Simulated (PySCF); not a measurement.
# BH10NSi2: core binding energies at several levels of theory, part 3 of 3

PySCF 2.14.0. Atoms count from 0. Earlier steps stand in the parts before.

## 9. X-ray photoelectron lines: SCAN, X2C

Job settings and geometry (Å):

```
{"job": {"kind": "xps", "basis": "def2-TZVP"}, "charge": 0, "multiplicity": 1}
N     -1.777668     0.208048     0.371378
B     -1.028840    -0.983469    -0.441563
Si     0.751176    -0.277301    -1.117442
Si     1.895997     0.644160     0.720368
H     -2.033784     0.981333    -0.245245
H     -2.635053    -0.132619     0.809328
H     -1.181038     0.595154     1.108319
H     -1.782551    -1.317267    -1.342953
H     -0.836828    -1.879709     0.367119
H      0.662331     0.851215    -2.115792
H      1.641689    -1.315573    -1.730583
H      2.410620    -0.412363     1.650084
H      0.898067     1.437308     1.538295
H      3.016135     1.592188     0.421849
```

Method: delta-SCF UKS SCAN, def2-TZVP on the ionised atom, pcseg-1 elsewhere, spin-free X2C.

The program printed:

```text
ground state, core basis on atom 0 (N), 131 functions
  cycle   1  E = -665.62724988  |g| = 3.71e-01
  cycle   2  E = -665.61677945  |g| = 4.24e-01
  cycle   3  E = -665.67538086  |g| = 6.40e-02
  cycle   4  E = -665.67673295  |g| = 2.19e-02
  cycle   5  E = -665.67685324  |g| = 6.59e-03
  cycle   6  E = -665.67686577  |g| = 1.44e-03
  cycle   7  E = -665.67686441  |g| = 3.11e-04
  E(ground) = -665.74165845 Eh
hole in N 1s of atom 0
  cycle   1  E = -649.99364236  |g| = 1.79e+00
  cycle   2  E = -642.74780341  |g| = 3.29e+00
  cycle   3  E = -650.33975612  |g| = 5.55e-01
  cycle   4  E = -650.55184984  |g| = 3.39e-01
  cycle   5  E = -650.64938339  |g| = 9.22e-02
  cycle   6  E = -650.65528576  |g| = 2.76e-02
  cycle   7  E = -650.65576258  |g| = 8.00e-03
  cycle   8  E = -650.65581395  |g| = 1.70e-03
  cycle   9  E = -650.65581884  |g| = 6.90e-04
  cycle  10  E = -650.65581934  |g| = 2.61e-04
  E(ion) = -650.72033299 Eh   <S^2> = 0.7640   hole on atom = 1.000   binding energy = 408.751 eV
ground state, core basis on atom 1 (B), 131 functions
  cycle   1  E = -665.65878516  |g| = 2.99e-02
  cycle   2  E = -665.65867824  |g| = 3.00e-02
  cycle   3  E = -665.65894911  |g| = 5.83e-03
  cycle   4  E = -665.65896080  |g| = 1.45e-03
  cycle   5  E = -665.65896185  |g| = 3.08e-04
  E(ground) = -665.72682502 Eh
hole in B 1s of atom 1
  cycle   1  E = -658.09637086  |g| = 1.15e+00
  cycle   2  E = -657.09308848  |g| = 1.55e+00
  cycle   3  E = -658.43332636  |g| = 3.43e-01
  cycle   4  E = -658.50531711  |g| = 1.27e-01
  cycle   5  E = -658.51227003  |g| = 5.96e-02
  cycle   6  E = -658.51391638  |g| = 9.96e-03
  cycle   7  E = -658.51399115  |g| = 4.50e-03
  cycle   8  E = -658.51401692  |g| = 1.74e-03
  cycle   9  E = -658.51401951  |g| = 7.76e-04
  cycle  10  E = -658.51401996  |g| = 2.64e-04
  E(ion) = -658.58399983 Eh   <S^2> = 0.7693   hole on atom = 1.000   binding energy = 194.366 eV
ground state, core basis on atom 2 (Si), 133 functions
  cycle   1  E = -665.68881769  |g| = 3.63e-02
  cycle   2  E = -665.68880752  |g| = 2.51e-02
  cycle   3  E = -665.68891624  |g| = 6.98e-03
  cycle   4  E = -665.68893164  |g| = 6.78e-04
  cycle   5  E = -665.68893192  |g| = 3.53e-04
  E(ground) = -665.71382718 Eh
hole in Si 1s of atom 2
  cycle   1  E = -596.78458047  |g| = 2.95e+00
  cycle   2  E = -596.89520440  |g| = 1.66e+00
  cycle   3  E = -597.49573853  |g| = 5.48e-01
  cycle   4  E = -597.72394451  |g| = 1.36e-01
  cycle   5  E = -597.73788349  |g| = 3.13e-02
  cycle   6  E = -597.73828279  |g| = 1.36e-02
  cycle   7  E = -597.73836651  |g| = 2.96e-03
  cycle   8  E = -597.73837260  |g| = 1.22e-03
  cycle   9  E = -597.73837387  |g| = 6.23e-04
  cycle  10  E = -597.73837603  |g| = 2.51e-04
  E(ion) = -597.77184171 Eh   <S^2> = 0.7527   hole on atom = 1.000   binding energy = 1848.796 eV
hole in Si 2p of atom 2
  cycle   1  E = -661.45897205  |g| = 1.18e+00
  cycle   2  E = -661.31277029  |g| = 1.01e+00
  cycle   3  E = -661.74971839  |g| = 2.25e-01
  cycle   4  E = -661.78905443  |g| = 5.58e-02
  cycle   5  E = -661.79090195  |g| = 2.33e-02
  cycle   6  E = -661.79114819  |g| = 3.57e-03
  cycle   7  E = -661.79115690  |g| = 1.43e-03
  cycle   8  E = -661.79115558  |g| = 5.73e-04
  cycle   9  E = -661.79115746  |g| = 2.35e-04
  E(ion) = -661.82954668 Eh   <S^2> = 0.7524   hole on atom = 1.003   binding energy = 105.697 eV
  2p3/2 = 105.527 eV   2p1/2 = 106.139 eV
ground state, core basis on atom 3 (Si), 133 functions
  cycle   1  E = -665.68871662  |g| = 4.16e-02
  cycle   2  E = -665.68877047  |g| = 2.40e-02
  cycle   3  E = -665.68886753  |g| = 5.48e-03
  cycle   4  E = -665.68887826  |g| = 4.33e-04
  E(ground) = -665.71369226 Eh
hole in Si 1s of atom 3
  cycle   1  E = -596.76299815  |g| = 2.95e+00
  cycle   2  E = -596.51564867  |g| = 1.80e+00
  cycle   3  E = -597.25587881  |g| = 7.14e-01
  cycle   4  E = -597.68881343  |g| = 1.69e-01
  cycle   5  E = -597.70835168  |g| = 6.80e-02
  cycle   6  E = -597.71143249  |g| = 1.50e-02
  cycle   7  E = -597.71158614  |g| = 5.11e-03
  cycle   8  E = -597.71160284  |g| = 1.86e-03
  cycle   9  E = -597.71160303  |g| = 6.90e-04
  cycle  10  E = -597.71160468  |g| = 2.60e-04
  E(ion) = -597.74434057 Eh   <S^2> = 0.7523   hole on atom = 1.000   binding energy = 1849.540 eV
hole in Si 2p of atom 3
  cycle   1  E = -661.43696058  |g| = 1.18e+00
  cycle   2  E = -661.12498695  |g| = 1.10e+00
  cycle   3  E = -661.68029548  |g| = 3.09e-01
  cycle   4  E = -661.76004592  |g| = 8.63e-02
  cycle   5  E = -661.76441189  |g| = 3.87e-02
  cycle   6  E = -661.76547533  |g| = 5.92e-03
  cycle   7  E = -661.76549986  |g| = 2.53e-03
  cycle   8  E = -661.76549938  |g| = 9.68e-04
  cycle   9  E = -661.76550147  |g| = 2.83e-04
  E(ion) = -661.80292747 Eh   <S^2> = 0.7524   hole on atom = 1.003   binding energy = 106.417 eV
  2p3/2 = 106.234 eV   2p1/2 = 106.846 eV
```

Wall time 33 s (1 thread of Arm Neoverse V1, shared host); peak memory 0.57 GiB.

The holes in one table. −ε is the ground-state orbital energy:

| hole | stands for | environment | ΔSCF (eV; 2p as the shell's mean) | −ε (eV) | ⟨S²⟩ |
| --- | --- | --- | --- | --- | --- |
| N1s on N0 | N0 | donor nitrogen of a Lewis adduct | 408.75 | 388.6 | 0.764 |
| B1s on B1 | B1 | boron bonded to N, Si, 2 H | 194.37 | 178.8 | 0.769 |
| Si1s on Si2 | Si2 | silicon bonded to B, Si, 2 H | 1848.80 | 1793.2 | 0.753 |
| Si2p on Si2 | Si2 | silicon bonded to B, Si, 2 H | 105.73 | 95.2 | 0.752 |
| Si1s on Si3 | Si3 | silicon bonded to Si, 3 H | 1849.54 | 1793.8 | 0.752 |
| Si2p on Si3 | Si3 | silicon bonded to Si, 3 H | 106.44 | 95.8 | 0.752 |

With the spin-orbit splitting: Si2 2p3/2 105.53, 2p1/2 106.14 eV; Si3 2p3/2 106.23, 2p1/2 106.85 eV. The table gives each 2p level as the mean over the whole 2p shell (two parts 2p3/2, one part 2p1/2), which differs a little from the single hole in the log.

## 10. Core-electron binding energies: SCAN, non-relativistic

Same as in step 9 but for these lines:

```diff
@@ -1,2 +1,2 @@
-{"job": {"kind": "xps", "basis": "def2-TZVP"}, "charge": 0, "multiplicity": 1}
+{"job": {"kind": "xps", "x2c": false}, "charge": 0, "multiplicity": 1}
 N     -1.777668     0.208048     0.371378
```

With the program's defaults for keys left out, this is: delta-SCF UKS SCAN, pcX-2 on the ionised atom, pcseg-1 elsewhere, non-relativistic.

The program printed:

```text
ground state, core basis on atom 0 (N), 145 functions
  cycle   1  E = -664.49301391  |g| = 3.73e-01
  cycle   2  E = -664.48322450  |g| = 4.19e-01
  cycle   3  E = -664.54060551  |g| = 6.60e-02
  cycle   4  E = -664.54199371  |g| = 2.42e-02
  cycle   5  E = -664.54213859  |g| = 7.45e-03
  cycle   6  E = -664.54215409  |g| = 1.53e-03
  cycle   7  E = -664.54215548  |g| = 3.44e-04
  E(ground) = -664.60667273 Eh
hole in N 1s of atom 0
  cycle   1  E = -648.86408639  |g| = 1.85e+00
  cycle   2  E = -641.55618261  |g| = 3.48e+00
  cycle   3  E = -649.25085343  |g| = 5.38e-01
  cycle   4  E = -649.42893100  |g| = 3.51e-01
  cycle   5  E = -649.53876898  |g| = 9.05e-02
  cycle   6  E = -649.54446642  |g| = 2.83e-02
  cycle   7  E = -649.54496126  |g| = 8.23e-03
  cycle   8  E = -649.54501623  |g| = 1.93e-03
  cycle   9  E = -649.54502076  |g| = 7.11e-04
  cycle  10  E = -649.54502011  |g| = 2.93e-04
  E(ion) = -649.60953451 Eh   <S^2> = 0.7653   hole on atom = 1.000   binding energy = 408.093 eV
ground state, core basis on atom 1 (B), 145 functions
  cycle   1  E = -664.52250122  |g| = 3.96e-02
  cycle   2  E = -664.52240159  |g| = 2.81e-02
  cycle   3  E = -664.52260582  |g| = 1.19e-02
  cycle   4  E = -664.52265346  |g| = 1.62e-03
  cycle   5  E = -664.52265388  |g| = 3.60e-04
  E(ground) = -664.59104723 Eh
hole in B 1s of atom 1
  cycle   1  E = -656.96260816  |g| = 1.17e+00
  cycle   2  E = -655.47720959  |g| = 1.80e+00
  cycle   3  E = -657.29583701  |g| = 3.84e-01
  cycle   4  E = -657.37687023  |g| = 1.90e-01
  cycle   5  E = -657.39161395  |g| = 6.71e-02
  cycle   6  E = -657.39370207  |g| = 1.22e-02
  cycle   7  E = -657.39380513  |g| = 5.44e-03
  cycle   8  E = -657.39383575  |g| = 1.93e-03
  cycle   9  E = -657.39384032  |g| = 7.79e-04
  cycle  10  E = -657.39384029  |g| = 3.30e-04
  E(ion) = -657.46338394 Eh   <S^2> = 0.7732   hole on atom = 1.000   binding energy = 193.954 eV
ground state, core basis on atom 2 (Si), 156 functions
  cycle   1  E = -664.56460435  |g| = 2.42e-02
  cycle   2  E = -664.56457557  |g| = 1.59e-02
  cycle   3  E = -664.56464343  |g| = 7.91e-03
  cycle   4  E = -664.56466379  |g| = 8.42e-04
  cycle   5  E = -664.56466413  |g| = 2.40e-04
  E(ground) = -664.59035950 Eh
hole in Si 1s of atom 2
  cycle   1  E = -595.84827296  |g| = 4.32e+00
  cycle   2  E = -595.99613572  |g| = 2.09e+00
  cycle   3  E = -596.59258053  |g| = 6.85e-01
  cycle   4  E = -596.87770155  |g| = 2.35e-01
  cycle   5  E = -596.91576676  |g| = 3.94e-02
  cycle   6  E = -596.91597625  |g| = 3.02e-02
  cycle   7  E = -596.91637495  |g| = 6.51e-03
  cycle   8  E = -596.91639430  |g| = 2.29e-03
  cycle   9  E = -596.91639815  |g| = 6.70e-04
  cycle  10  E = -596.91639828  |g| = 3.64e-04
  E(ion) = -596.94954146 Eh   <S^2> = 0.7529   hole on atom = 1.000   binding energy = 1840.600 eV
hole in Si 2p of atom 2
  cycle   1  E = -660.33891932  |g| = 1.23e+00
  cycle   2  E = -660.20334599  |g| = 1.09e+00
  cycle   3  E = -660.64416108  |g| = 2.04e-01
  cycle   4  E = -660.67299476  |g| = 6.62e-02
  cycle   5  E = -660.67568393  |g| = 2.11e-02
  cycle   6  E = -660.67585743  |g| = 7.64e-03
  cycle   7  E = -660.67588559  |g| = 1.49e-03
  cycle   8  E = -660.67588672  |g| = 5.61e-04
  cycle   9  E = -660.67588649  |g| = 2.35e-04
  E(ion) = -660.71399232 Eh   <S^2> = 0.7525   hole on atom = 1.002   binding energy = 105.481 eV
  2p3/2 = 105.310 eV   2p1/2 = 105.928 eV
ground state, core basis on atom 3 (Si), 156 functions
  cycle   1  E = -664.56476379  |g| = 2.44e-02
  cycle   2  E = -664.56478626  |g| = 1.10e-02
  cycle   3  E = -664.56482180  |g| = 5.74e-03
  cycle   4  E = -664.56483510  |g| = 6.97e-04
  cycle   5  E = -664.56483313  |g| = 1.23e-04
  E(ground) = -664.59040941 Eh
hole in Si 1s of atom 3
  cycle   1  E = -595.82663910  |g| = 4.32e+00
  cycle   2  E = -595.67222073  |g| = 2.19e+00
  cycle   3  E = -596.33525157  |g| = 8.36e-01
  cycle   4  E = -596.82753511  |g| = 2.86e-01
  cycle   5  E = -596.88521557  |g| = 8.67e-02
  cycle   6  E = -596.88920112  |g| = 3.49e-02
  cycle   7  E = -596.89002079  |g| = 7.61e-03
  cycle   8  E = -596.89005325  |g| = 3.67e-03
  cycle   9  E = -596.89005878  |g| = 9.73e-04
  cycle  10  E = -596.89005943  |g| = 2.99e-04
  E(ion) = -596.92245107 Eh   <S^2> = 0.7525   hole on atom = 1.000   binding energy = 1841.339 eV
hole in Si 2p of atom 3
  cycle   1  E = -660.31689796  |g| = 1.22e+00
  cycle   2  E = -660.04259968  |g| = 1.16e+00
  cycle   3  E = -660.58309156  |g| = 2.82e-01
  cycle   4  E = -660.64393897  |g| = 9.54e-02
  cycle   5  E = -660.64954446  |g| = 3.64e-02
  cycle   6  E = -660.65044353  |g| = 6.78e-03
  cycle   7  E = -660.65047199  |g| = 3.26e-03
  cycle   8  E = -660.65047703  |g| = 9.55e-04
  cycle   9  E = -660.65047933  |g| = 3.19e-04
  E(ion) = -660.68757263 Eh   <S^2> = 0.7526   hole on atom = 1.002   binding energy = 106.202 eV
  2p3/2 = 106.017 eV   2p1/2 = 106.634 eV
```

It took 35 s on 1 thread of Arm Neoverse V1, shared host; peak memory 0.63 GiB.

The holes in one table. −ε is the ground-state orbital energy:

| hole | stands for | environment | ΔSCF (eV; 2p as the shell's mean) | −ε (eV) | ⟨S²⟩ |
| --- | --- | --- | --- | --- | --- |
| N1s on N0 | N0 | donor nitrogen of a Lewis adduct | 408.09 | 388.5 | 0.765 |
| B1s on B1 | B1 | boron bonded to N, Si, 2 H | 193.95 | 178.8 | 0.773 |
| Si1s on Si2 | Si2 | silicon bonded to B, Si, 2 H | 1840.60 | 1788.1 | 0.753 |
| Si2p on Si2 | Si2 | silicon bonded to B, Si, 2 H | 105.52 | 95.1 | 0.753 |
| Si1s on Si3 | Si3 | silicon bonded to Si, 3 H | 1841.34 | 1788.7 | 0.753 |
| Si2p on Si3 | Si3 | silicon bonded to Si, 3 H | 106.22 | 95.7 | 0.753 |

With the spin-orbit splitting: Si2 2p3/2 105.31, 2p1/2 105.93 eV; Si3 2p3/2 106.02, 2p1/2 106.63 eV. The table gives each 2p level as the mean over the whole 2p shell (two parts 2p3/2, one part 2p1/2), which differs a little from the single hole in the log.

## 11. Results

What follows sums up all 3 parts.

```
                                           quantity                        value
                                        point group                           C1
               rotational constants (main isotopes)         5.33, 2.29, 1.78 GHz
                  Si1s binding energies, SCAN/pcX-2  Si3 1845.68, Si2 1844.95 eV
                  Si2p binding energies, SCAN/pcX-2    Si3 106.17, Si2 105.47 eV
                   N1s binding energies, SCAN/pcX-2                 N0 408.30 eV
                   B1s binding energies, SCAN/pcX-2                 B1 194.00 eV
                 Si1s binding energies, B3LYP/pcX-2  Si3 1844.30, Si2 1843.55 eV
                 Si2p binding energies, B3LYP/pcX-2    Si3 106.14, Si2 105.42 eV
                  N1s binding energies, B3LYP/pcX-2                 N0 408.23 eV
                  B1s binding energies, B3LYP/pcX-2                 B1 194.23 eV
                  Si1s binding energies, PBE0/pcX-2  Si3 1843.49, Si2 1842.77 eV
                  Si2p binding energies, PBE0/pcX-2    Si3 105.84, Si2 105.14 eV
                   N1s binding energies, PBE0/pcX-2                 N0 407.76 eV
                   B1s binding energies, PBE0/pcX-2                 B1 193.60 eV
                   Si1s binding energies, PBE/pcX-2  Si3 1842.37, Si2 1841.68 eV
                   Si2p binding energies, PBE/pcX-2    Si3 105.53, Si2 104.86 eV
                    N1s binding energies, PBE/pcX-2                 N0 407.36 eV
                    B1s binding energies, PBE/pcX-2                 B1 193.28 eV
                    Si1s binding energies, HF/pcX-2  Si3 1846.52, Si2 1845.65 eV
                    Si2p binding energies, HF/pcX-2    Si3 105.59, Si2 104.79 eV
                     N1s binding energies, HF/pcX-2                 N0 408.09 eV
                     B1s binding energies, HF/pcX-2                 B1 193.80 eV
                  Si1s binding energies, SCAN/pcX-1  Si3 1845.72, Si2 1844.98 eV
                  Si2p binding energies, SCAN/pcX-1    Si3 106.29, Si2 105.59 eV
                   N1s binding energies, SCAN/pcX-1                 N0 408.36 eV
                   B1s binding energies, SCAN/pcX-1                 B1 193.98 eV
              Si1s binding energies, SCAN/def2-TZVP  Si3 1849.54, Si2 1848.80 eV
              Si2p binding energies, SCAN/def2-TZVP    Si3 106.44, Si2 105.73 eV
               N1s binding energies, SCAN/def2-TZVP                 N0 408.75 eV
               B1s binding energies, SCAN/def2-TZVP                 B1 194.37 eV
Si1s binding energies, SCAN/pcX-2, non-relativistic  Si3 1841.34, Si2 1840.60 eV
Si2p binding energies, SCAN/pcX-2, non-relativistic    Si3 106.22, Si2 105.52 eV
 N1s binding energies, SCAN/pcX-2, non-relativistic                 N0 408.09 eV
 B1s binding energies, SCAN/pcX-2, non-relativistic                 B1 193.95 eV
```

In words: Single values in the summary come from the first sound run of each kind (SCAN/pcX-2), which need not be the best level. The start of the PBE0/def2-SVP relaxation was shaken at random by about 0.01 Å, so part of the energy gained, and of the first lengths quoted, undoes that. Relaxing lowered the energy by 0.206 eV in 8 steps; the close pair that moved most is Si3–H13, from 1.420 to 1.498 Å. No frequency check was run at this level, so the end point may be a saddle. At SCAN/pcX-2: Si3 (silicon bonded to Si, 3 H) binds its Si2p electron 0.70 eV more tightly than Si2 (silicon bonded to B, Si, 2 H). At B3LYP/pcX-2: The Si1s levels kept as sound span 0.75 eV, from Si2 (silicon bonded to B, Si, 2 H) up to Si3 (silicon bonded to Si, 3 H). At B3LYP/pcX-2: Si3 (silicon bonded to Si, 3 H) binds its Si2p electron 0.72 eV more tightly than Si2 (silicon bonded to B, Si, 2 H). At PBE0/pcX-2: The Si1s levels kept as sound span 0.72 eV, from Si2 (silicon bonded to B, Si, 2 H) up to Si3 (silicon bonded to Si, 3 H). At PBE0/pcX-2: The Si2p levels kept as sound span 0.70 eV, from Si2 (silicon bonded to B, Si, 2 H) up to Si3 (silicon bonded to Si, 3 H). At PBE/pcX-2: The Si1s levels kept as sound span 0.69 eV, from Si2 (silicon bonded to B, Si, 2 H) up to Si3 (silicon bonded to Si, 3 H). At HF/pcX-2: Si3 (silicon bonded to Si, 3 H) binds its Si1s electron 0.87 eV more tightly than Si2 (silicon bonded to B, Si, 2 H). At HF/pcX-2: The Si2p levels kept as sound span 0.80 eV, from Si2 (silicon bonded to B, Si, 2 H) up to Si3 (silicon bonded to Si, 3 H). At SCAN/def2-TZVP: Si3 (silicon bonded to Si, 3 H) binds its Si1s electron 0.74 eV more tightly than Si2 (silicon bonded to B, Si, 2 H).
